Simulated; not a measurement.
# CdSi: which structure is lowest, part 4 of 4

Aim: relax 2 candidate structures of CdSi by the same steps and rank them by energy.

DFT PBE, scalar-relativistic, plane waves, PAW.

## 8. Full relaxation (candidate B)

input.yaml

```yaml
crystal:
  lattice:
    - [4.3041298638, 0.0, 0.0]
    - [-2.1520649319, 3.7274858033, 0.0]
    - [0.0, 0.0, 10.8502629554]
  atoms:
    - { symbol: Cd, position: [0.3333333333, 0.6666666667, 0.75] }
    - { symbol: Cd, position: [0.6666666667, 0.3333333333, 0.25] }
    - { symbol: Cd, position: [0.0, 0.0, 0.0] }
    - { symbol: Cd, position: [0.0, 0.0, 0.5] }
    - { symbol: Si, position: [0.3333333333, 0.6666666667, 0.1397973533] }
    - { symbol: Si, position: [0.3333333333, 0.6666666667, 0.3602026467] }
    - { symbol: Si, position: [0.6666666667, 0.3333333333, 0.8602026467] }
    - { symbol: Si, position: [0.6666666667, 0.3333333333, 0.6397973533] }
basis:
  ecutwfc: 420
kpoints:
  mp_grid: { grid: [9, 9, 4] }
hamiltonian:
  xc: pbe
scf:
  occupations: { method: gaussian, width: 0.1 }
output:
  forces: true
  stress: true
  eigenvalues: true
relax:
  adjacent_minimum: "off"
  f_tol: 0.01
  max_steps: 80
  cell: { stress_tol: 0.05 }
```

Standard output:

```text
Warning: RAYON_NUM_THREADS=1 ignored (pool sized by the plan → 1); use --threads N
Engine: dft, aarch64-unknown-linux-gnu
Pseudopotentials: kind: paw
Pseudopotential: Cd, paw, valence charge 20, recommended cutoff 420 eV (normal), Cd.paw
Pseudopotential: Si, paw, valence charge 4, recommended cutoff 420 eV (normal), Si.paw
Functional definition: PBE
  parameter kappa = 0.804
  parameter beta = 0.06672455060314922
  exchange = pbe_x(kappa = kappa, mu = beta*pi^2/3)
  correlation = pbe_c(beta = beta)
Crystal: 8 atoms, lattice volume = 174.077 Å³
Basis set: ecut = 420 eV, 3355 PW (Γ), exchange–correlation on 60×60×150 points (8 copies of the dense FFT grid, shifted against one another)
Bands: 58, of which v1, the nominal top of the filled ones, is band 48 counted from 1 (47 counted from 0)
Symmetry: 24 space group operations
Space group: P63/mmc (ITA 194), of the structure as read, at distance tolerance 5.6e-5 Å
k-points: 36 of 324
Non-local potential: Cd, projectors of the file, l = 0: 3, l = 1: 2, l = 2: 2, l = 3: 1
Non-local potential: Si, projectors of the file, l = 0: 2, l = 1: 2, l = 2: 2
PAW form: soft (Blöchl's): semilocal exchange-correlation on the pseudo side does not see the compensation charge
PAW one-centre angular grid: Cd, 590 points (default); XC on 64 Gauss nodes
PAW one-centre angular grid: Si, 110 points (default); XC on 64 Gauss nodes
Initial density: superposition of atomic densities (neutral atoms: chi_scale 0, normalization atom), corrected by the library's trained network
Initial wavefunctions: pseudopotential atomic-orbital guess
Functional: x = pbe(κ = 0.804, μ = 0.2195149727645171), c = pbe(β = 0.06672455060314922)
SCF iter   1: F=—  HF=-35558.029377 eV  |F-HF|=—  |Δ(HF+E_count)|=         —  Δρ=1.49e-3  dr2=7.76e-3  ethr=1.77e-3  ⟨swp⟩=6.7  Hψ=7625  notcnv=0  defer=7
preconditioner: auto → Kerker (q_TF=auto, 2.471 Å⁻¹)  [metal: Δε(μ)=0.049 eV  Ē_g=9.934 eV  σ=0.100 eV  W_gap=0.26  n_scr=50 (ndim 8)  ℏωp=22.5 eV  f_vac=0.006  D(μ)=2.65/eV (n_scr^D=4)]
SCF iter   2: F=—  HF=-35558.032002 eV  |F-HF|=—  |Δ(HF+E_count)|=   2.62e-3  Δρ=1.03e-3  dr2=4.32e-3  ethr=8.08e-6  ⟨swp⟩=2.2  Hψ=3510  notcnv=0  defer=11
SCF iter   3: F=—  HF=-35558.031449 eV  |F-HF|=—  |Δ(HF+E_count)|=   5.54e-4  Δρ=2.69e-4  dr2=1.77e-4  ethr=4.50e-6  ⟨swp⟩=2.0  Hψ=2656  notcnv=0  defer=11
SCF iter   4: F=—  HF=-35558.031415 eV  |F-HF|=—  |Δ(HF+E_count)|=   3.37e-5  Δρ=1.37e-4  dr2=5.38e-5  ethr=1.85e-7  ⟨swp⟩=2.0  Hψ=2993  notcnv=0  defer=11
SCF iter   5: F=—  HF=-35558.031119 eV  |F-HF|=—  |Δ(HF+E_count)|=   2.96e-4  Δρ=6.30e-5  dr2=1.36e-5  ethr=5.61e-8  ⟨swp⟩=2.0  Hψ=3100  notcnv=0  defer=11
SCF iter   6: F=—  HF=-35558.031120 eV  |F-HF|=—  |Δ(HF+E_count)|=   9.02e-7  Δρ=2.10e-5  dr2=1.52e-6  ethr=1.41e-8  ⟨swp⟩=2.0  Hψ=2985  notcnv=0  defer=11
SCF iter   7: F=—  HF=-35558.031121 eV  |F-HF|=—  |Δ(HF+E_count)|=   4.20e-7  Δρ=1.10e-5  dr2=2.56e-7  ethr=1.58e-9  ⟨swp⟩=2.0  Hψ=3104  notcnv=0  defer=11
SCF iter   8: F=-35558.031121 eV  HF=-35558.031121 eV  |F-HF|=1.94e-8  |Δ(HF+E_count)|=   8.26e-9  Δρ=3.59e-6  dr2=4.61e-8  ethr=1.04e-10  ⟨swp⟩=9.1  Hψ=8186  notcnv=0
SCF 1 converged in 8 iterations: F = -35558.031121 eV  dr2 = 4.61e-8
relax step   1: F+E_penalty+E_count = -35558.03112056 eV  Δ(F+E_penalty+E_count) = +0.000e0 eV  max|allowed force component| = 4.222e-2 eV/Å  Δτ_max = 0.0000 Å  P = -0.104 GPa  Ω = 174.077 Å³  (8 SCF iters, dr2 threshold 1.00e-7 eV, accepted)
Crystal: 8 atoms, lattice volume = 173.518 Å³
Initial density: handed on by an earlier stage of this run
Initial wavefunctions: those handed on with the density
iter 1 solved again at ethr=4.26e-7 eV; its pass at ethr=3.10e-3 eV (dr2=4.09e-4 eV) is discarded
SCF iter   1: F=—  HF=-35558.033295 eV  |F-HF|=—  |Δ(HF+E_count)|=         —  Δρ=3.78e-4  dr2=3.29e-4  ethr=4.26e-7  ⟨swp⟩=2.2  Hψ=8737  notcnv=0
preconditioner: auto → Kerker (q_TF=auto, 2.472 Å⁻¹)  [metal: Δε(μ)=0.077 eV  Ē_g=9.958 eV  σ=0.100 eV  W_gap=0.40  n_scr=50 (ndim 8)  ℏωp=22.6 eV  f_vac=0.004  D(μ)=3.07/eV (n_scr^D=24)]
SCF iter   2: F=—  HF=-35558.033240 eV  |F-HF|=—  |Δ(HF+E_count)|=   5.43e-5  Δρ=2.06e-4  dr2=1.29e-4  ethr=3.43e-7  ⟨swp⟩=2.2  Hψ=3145  notcnv=0
SCF iter   3: F=—  HF=-35558.032876 eV  |F-HF|=—  |Δ(HF+E_count)|=   3.64e-4  Δρ=6.74e-5  dr2=1.93e-5  ethr=1.35e-7  ⟨swp⟩=1.8  Hψ=2174  notcnv=0
SCF iter   4: F=—  HF=-35558.032872 eV  |F-HF|=—  |Δ(HF+E_count)|=   4.23e-6  Δρ=2.27e-5  dr2=1.97e-6  ethr=2.01e-8  ⟨swp⟩=2.4  Hψ=3310  notcnv=0
SCF iter   5: F=-35558.032872 eV  HF=-35558.032872 eV  |F-HF|=2.52e-8  |Δ(HF+E_count)|=   2.73e-7  Δρ=6.60e-6  dr2=1.07e-7  ethr=2.09e-10  ⟨swp⟩=3.7  Hψ=8580  notcnv=0
SCF 2 converged in 5 iterations: F = -35558.032872 eV  dr2 = 1.07e-7
relax step   2: F+E_penalty+E_count = -35558.03287189 eV  Δ(F+E_penalty+E_count) = -1.751e-3 eV  max|allowed force component| = 2.188e-2 eV/Å  Δτ_max = 0.0015 Å  P = +0.067 GPa  Ω = 173.518 Å³  energy of the carried Pulay correction = +1.540e-4 eV  (5 SCF iters, dr2 threshold 2.01e-7 eV, accepted)
Crystal: 8 atoms, lattice volume = 173.772 Å³
Basis set: ecut = 420 eV, 3367 PW (Γ), exchange–correlation on 60×60×150 points (8 copies of the dense FFT grid, shifted against one another)
iter 1 solved again at ethr=1.37e-7 eV; its pass at ethr=3.10e-3 eV (dr2=1.31e-4 eV) is discarded
SCF iter   1: F=—  HF=-35558.033351 eV  |F-HF|=—  |Δ(HF+E_count)|=         —  Δρ=1.95e-4  dr2=1.15e-4  ethr=1.37e-7  ⟨swp⟩=2.1  Hψ=8555  notcnv=0
preconditioner: auto → Kerker (q_TF=auto, 2.471 Å⁻¹)  [metal: Δε(μ)=0.079 eV  Ē_g=9.957 eV  σ=0.100 eV  W_gap=0.41  n_scr=50 (ndim 8)  ℏωp=22.5 eV  f_vac=0.004  D(μ)=3.27/eV (n_scr^D=24)]
SCF iter   2: F=—  HF=-35558.033356 eV  |F-HF|=—  |Δ(HF+E_count)|=   4.62e-6  Δρ=1.20e-4  dr2=4.67e-5  ethr=1.20e-7  ⟨swp⟩=1.1  Hψ=2092  notcnv=0
SCF iter   3: F=—  HF=-35558.032999 eV  |F-HF|=—  |Δ(HF+E_count)|=   3.56e-4  Δρ=3.11e-5  dr2=3.31e-6  ethr=4.86e-8  ⟨swp⟩=2.0  Hψ=3213  notcnv=0
SCF iter   4: F=—  HF=-35558.032999 eV  |F-HF|=—  |Δ(HF+E_count)|=   5.88e-7  Δρ=1.37e-5  dr2=9.89e-7  ethr=3.45e-9  ⟨swp⟩=2.6  Hψ=3368  notcnv=0
SCF iter   5: F=-35558.032999 eV  HF=-35558.032999 eV  |F-HF|=6.62e-9  |Δ(HF+E_count)|=   1.02e-7  Δρ=3.23e-6  dr2=4.57e-8  ethr=8.67e-11  ⟨swp⟩=3.2  Hψ=7700  notcnv=0
SCF 3 converged in 5 iterations: F = -35558.032999 eV  dr2 = 4.57e-8
relax step   3: F+E_penalty+E_count = -35558.03299861 eV  Δ(F+E_penalty+E_count) = -1.267e-4 eV  max|allowed force component| = 1.848e-3 eV/Å  Δτ_max = 0.0006 Å  P = -0.026 GPa  Ω = 173.772 Å³  energy of the carried Pulay correction = +8.397e-5 eV  (5 SCF iters, dr2 threshold 8.33e-8 eV, accepted)
Initial wavefunctions: pseudopotential atomic-orbital guess (no wavefunctions were taken with the density)
iter 1 solved again at ethr=2.45e-7 eV; its pass at ethr=3.10e-3 eV (dr2=2.35e-4 eV) is discarded
SCF iter   1: F=—  HF=-35558.033241 eV  |F-HF|=—  |Δ(HF+E_count)|=         —  Δρ=1.34e-5  dr2=8.56e-8  ethr=2.45e-7  ⟨swp⟩=3.0  Hψ=12992  notcnv=0
eigensolver tolerance schedule: the retry pair's looser diagonalisation over-reported the residual by 2749.08 of it (diagonalisation noise at 0.28 of the residual, at the tolerance the schedule requests for it); recorded, not acted on — ethr = c·dr2/N_el stays at c = 1.0e-1
preconditioner: auto → Kerker (q_TF=auto, 2.471 Å⁻¹)  [metal: Δε(μ)=0.079 eV  Ē_g=9.956 eV  σ=0.100 eV  W_gap=0.41  n_scr=50 (ndim 8)  ℏωp=22.5 eV  f_vac=0.004  D(μ)=3.27/eV (n_scr^D=24)]
SCF iter   2: F=—  HF=-35558.032935 eV  |F-HF|=—  |Δ(HF+E_count)|=   3.06e-4  Δρ=7.21e-6  dr2=3.98e-8  ethr=8.91e-11  ⟨swp⟩=2.1  Hψ=3250  notcnv=0
SCF iter   3: F=—  HF=-35558.032935 eV  |F-HF|=—  |Δ(HF+E_count)|=   9.25e-8  Δρ=1.31e-6  dr2=6.68e-9  ethr=4.14e-11  ⟨swp⟩=2.0  Hψ=3068  notcnv=0
SCF iter   4: F=—  HF=-35558.032935 eV  |F-HF|=—  |Δ(HF+E_count)|=  8.66e-10  Δρ=7.35e-7  dr2=2.00e-9  ethr=6.96e-12  ⟨swp⟩=2.1  Hψ=3012  notcnv=0
SCF iter   5: F=—  HF=-35558.032935 eV  |F-HF|=—  |Δ(HF+E_count)|=  5.46e-10  Δρ=1.90e-7  dr2=9.11e-11  ethr=2.09e-12  ⟨swp⟩=2.0  Hψ=3218  notcnv=0
SCF iter   6: F=-35558.032935 eV  HF=-35558.032935 eV  |F-HF|=1.46e-11  |Δ(HF+E_count)|=  7.28e-12  Δρ=8.26e-8  dr2=8.82e-12  ethr=1.00e-12  ⟨swp⟩=4.9  Hψ=7180  notcnv=0
SCF 4 converged in 6 iterations: F = -35558.032935 eV  dr2 = 8.82e-12
relax step   4: F+E_penalty+E_count = -35558.03293521 eV  Δ(F+E_penalty+E_count) = +6.340e-5 eV  max|allowed force component| = 1.825e-3 eV/Å  Δτ_max = 0.0000 Å  P = -0.026 GPa  Ω = 173.772 Å³  stress off target by 2.62e-2 GPa  SCF on the basis re-selected at this cell (its energy is not comparable with the rows above)  (6 SCF iters)
basis re-selected at this cell: Δ(F+E_penalty+E_count) = +6.340e-5 eV, ΔP = -0.000 GPa vs the last step (what re-selecting the basis moved, of the pressure what is left beyond the Pulay correction that the steps carried, after the strain that the cell walked since its last selection, with what the two solves' SCF thresholds leave and, on support functions, any second-order correction that the steps lacked; it is no measure of the basis error at this ecutwfc). This SCF's stress stands 2.62e-2 GPa from its target on what of the cell is left free (relax.cell.stress_tol is 5.00e-2 GPa) and its largest allowed force component is 1.83e-3 eV/Å (relax.f_tol is 1.00e-2 eV/Å): within both
SCF converged after 6 iterations
Free energy (F): -35558.032935 eV
Harris-Foulkes:  -35558.032935 eV  (|F-HF|=1.46e-11)
Internal energy: -35558.016595 eV  (E = F + TS)
E sigma→0 (E₀):  -35558.024765 eV
Entropy (-TS):   -0.016341 eV (-2.043 meV/atom)
Fermi energy:    9.898582 eV
--- Per-component energies (eV) ---
  E_band       = -1850.076161
  E_kinetic    = 2171.888351
  E_local      = -14864.885911  (includes V_loc(G=0)·N_el)
  E_nonlocal   = 232.857336
  E_hartree    = 6921.394307
  E_xc         = -926.291514
  E_vxc        = -1071.568783  (∫ρ·V_xc dr)
  E_paw        = -18377.532207  (= ΣΔE_a)
  E_vpaw       = -2161.156066  (= ΣTr[D̂ρ^β])
  E_aug_tail   = 0.000080  (compensation charges beyond the density's cutoff)
  E_ewald      = -10715.447036
  E_smearing   = -0.016341  (= −TS)
  E_closure    = -0.000000  (closes the sum)
  Σ components = -35558.032935   (vs F -35558.032935, Δ=0.00e0)
--- Forces (eV/Å), atoms counted from 1 ---
  atom   1  Cd     0.00000000    -0.00000000    -0.00000000
  atom   2  Cd     0.00000000     0.00000000     0.00000000
  atom   3  Cd    -0.00000000     0.00000000    -0.00000000
  atom   4  Cd    -0.00000000    -0.00000000     0.00000000
  atom   5  Si     0.00000000     0.00000000     0.00182529
  atom   6  Si     0.00000000     0.00000000    -0.00182529
  atom   7  Si    -0.00000000    -0.00000000    -0.00182529
  atom   8  Si    -0.00000000    -0.00000000     0.00182529
  max |Σ_I F_I| component: 2.54e-17 eV/Å
--- Stress (GPa, compression-positive) ---
       -0.025483       0.000000       0.000000
       -0.000000      -0.025483      -0.000000
        0.000000      -0.000000      -0.026249
  P = ⅓ Tr σ = -0.0257 GPa (-0.257 kbar)
--- Band table (eV; the first three rows and the last of 36) ---
  k-point 0: bands = ["-92.9230", "-92.9230", "-92.7301", "-92.7301", "-53.9928", "-53.9927", "-53.9667", "-53.9667", "-53.9667", "-53.9667", "-53.7858", "-53.7858", "-53.7802", "-53.7802", "-53.7802", "-53.7802", "-0.7543", "-0.2987", "0.8844", "0.8844", "0.9590", "0.9590", "1.0133", "1.0133", "1.0354", "1.1059", "1.1059", "1.1869", "1.2598", "1.2598", "1.3080", "1.3080", "1.3850", "1.3976", "1.4234", "1.4234", "1.4950", "1.4950", "1.7407", "3.8622", "5.5758", "9.2997", "9.8197", "9.8197", "9.8415", "9.8415", "10.6059", "11.1423", "11.1946", "11.5493", "11.5493", "12.0729", "12.0729", "12.6509", "12.6509", "12.8214", "14.3815", "14.4026"]
  k-point 1: bands = ["-92.9230", "-92.9230", "-92.7301", "-92.7301", "-53.9928", "-53.9928", "-53.9667", "-53.9667", "-53.9667", "-53.9667", "-53.7858", "-53.7858", "-53.7803", "-53.7803", "-53.7802", "-53.7802", "-0.7018", "-0.3853", "0.8936", "0.8936", "0.9458", "0.9458", "1.0242", "1.0242", "1.0430", "1.0884", "1.0884", "1.1272", "1.2719", "1.2719", "1.3082", "1.3082", "1.3879", "1.3960", "1.4323", "1.4323", "1.4844", "1.4844", "2.0178", "3.3855", "6.1785", "8.5278", "9.8246", "9.8246", "9.8400", "9.8400", "10.6398", "11.0206", "11.5774", "11.5774", "11.8888", "11.8888", "12.0322", "12.9706", "12.9706", "13.0387", "14.1335", "14.1335"]
  k-point 2: bands = ["-92.9230", "-92.9230", "-92.7301", "-92.7301", "-53.9928", "-53.9928", "-53.9667", "-53.9667", "-53.9667", "-53.9667", "-53.7858", "-53.7858", "-53.7803", "-53.7803", "-53.7803", "-53.7803", "-0.5595", "-0.5595", "0.9179", "0.9179", "0.9179", "0.9179", "1.0532", "1.0532", "1.0532", "1.0532", "1.0694", "1.0694", "1.2954", "1.2954", "1.2954", "1.2954", "1.3922", "1.3922", "1.4579", "1.4579", "1.4579", "1.4579", "2.6356", "2.6356", "7.3056", "7.3056", "9.8340", "9.8340", "9.8340", "9.8340", "10.8007", "10.8007", "11.6825", "11.6825", "11.6825", "11.6825", "13.1965", "13.1965", "13.5520", "13.5520", "13.5520", "13.5520"]
  k-point 35: bands = ["-92.9230", "-92.9230", "-92.7301", "-92.7301", "-53.9927", "-53.9927", "-53.9669", "-53.9669", "-53.9669", "-53.9669", "-53.7858", "-53.7858", "-53.7804", "-53.7804", "-53.7804", "-53.7804", "-0.0244", "-0.0244", "0.6649", "0.6649", "0.9838", "0.9838", "1.1085", "1.1085", "1.1668", "1.1668", "1.2126", "1.2126", "1.3208", "1.3208", "1.3968", "1.3968", "1.4253", "1.4253", "1.4579", "1.4579", "2.5535", "2.5535", "4.4644", "4.4644", "5.3466", "5.3466", "5.7308", "5.7308", "7.1408", "7.1408", "8.0114", "8.0114", "10.0736", "10.0736", "12.4664", "12.4664", "12.9283", "12.9283", "14.8306", "14.8306", "16.1131", "16.1131"]
--- Relaxed structure (3 steps of the walk, 3 accepted, 1 SCFs on fresh bases) ---
  F+E_penalty+E_count = -35558.03293521 eV   max|allowed force component| = 1.825e-3 eV/Å   (the final SCF, on the basis selected at the relaxed cell)
  cell:  # Å, volume = 173.7719 Å³
    - [4.287550452652132, 0.0, -1.9794781518216326e-34]
    - [-2.143775226326066, 3.7131276120042154, 1.4691036719444692e-19]
    - [-3.742543639690491e-34, 4.276384134142531e-19, 10.915168870038185]
  atoms:
    - { symbol: Cd, position: [0.3333333333333334, 0.6666666666666669, 0.7500000000000001] }
    - { symbol: Cd, position: [0.6666666666666667, 0.3333333333333334, 0.25] }
    - { symbol: Cd, position: [2.198839079120312e-34, 1.3610032125513707e-34, 4.996202289945031e-21] }
    - { symbol: Cd, position: [2.2870418089598426e-34, 1.4444474582904269e-34, 0.5] }
    - { symbol: Si, position: [0.3333333333333334, 0.6666666666666669, 0.13998858390512353] }
    - { symbol: Si, position: [0.3333333333333334, 0.6666666666666669, 0.36001141609487647] }
    - { symbol: Si, position: [0.6666666666666667, 0.3333333333333334, 0.8600114160948764] }
    - { symbol: Si, position: [0.6666666666666667, 0.3333333333333334, 0.6399885839051235] }
```

It took 77 s on 1 thread of an Arm CPU, shared host; peak memory 0.56 GiB.

Relaxation path:

| step | E - E(step 1) (eV/cell) | largest force component (eV/Å) | pressure (GPa) | volume (Å³) |
| --- | --- | --- | --- | --- |
| 1 | 0.0000 | 0.0422 | -0.10 | 174.08 |
| 2 | -0.0018 | 0.0219 | 0.07 | 173.52 |
| 3 | -0.0019 | 0.0018 | -0.03 | 173.77 |
| 4 | -0.0018 | 0.0018 | -0.03 | 173.77 |

Step 1 is the start. Step 4 repeats the geometry before it on a plane-wave basis chosen anew for that cell, so its energy need not be comparable with the rows above.

|  | before | after | change |
| --- | --- | --- | --- |
| a (Å) | 4.304 | 4.288 | -0.4 % |
| b (Å) | 4.304 | 4.288 | -0.4 % |
| c (Å) | 10.850 | 10.915 | +0.6 % |
| volume (Å³/atom) | 21.76 | 21.72 | -0.2 % |
| shortest distance (Å) | 2.391 | 2.402 | +0.4 % |
| space group (0.01 Å) | P6_3/mmc | P6_3/mmc | same |

The run keeps the 24 symmetry operations of the start, so it could not have lowered the symmetry.

## 9. What came out

The summary covers parts 1 to 4.

Formation energies count from the elements, computed with the same settings in runs not shown here.

```
candidate                                     start  space group at the end  atoms  volume (Å³/atom)  energy above the lowest (meV/atom)  gap on the mesh (eV)  formation energy (eV/atom)
        B              LiO type (P6_3/mmc, No. 194)                P6_3/mmc      8             21.72                                 0.0                  0.00                      +0.378
        A  nickel arsenide type (P6_3/mmc, No. 194)                P6_3/mmc      4             21.91                               185.7                  0.00                      +0.563
```

What this shows: B (P6_3/mmc) is lowest, 186 meV/atom under A. The ranking holds among these candidates alone. The lowest formation energy here, +0.38 eV/atom, is positive, so the elements lie lower than the structures tried; another structure of the compound can lie lower.
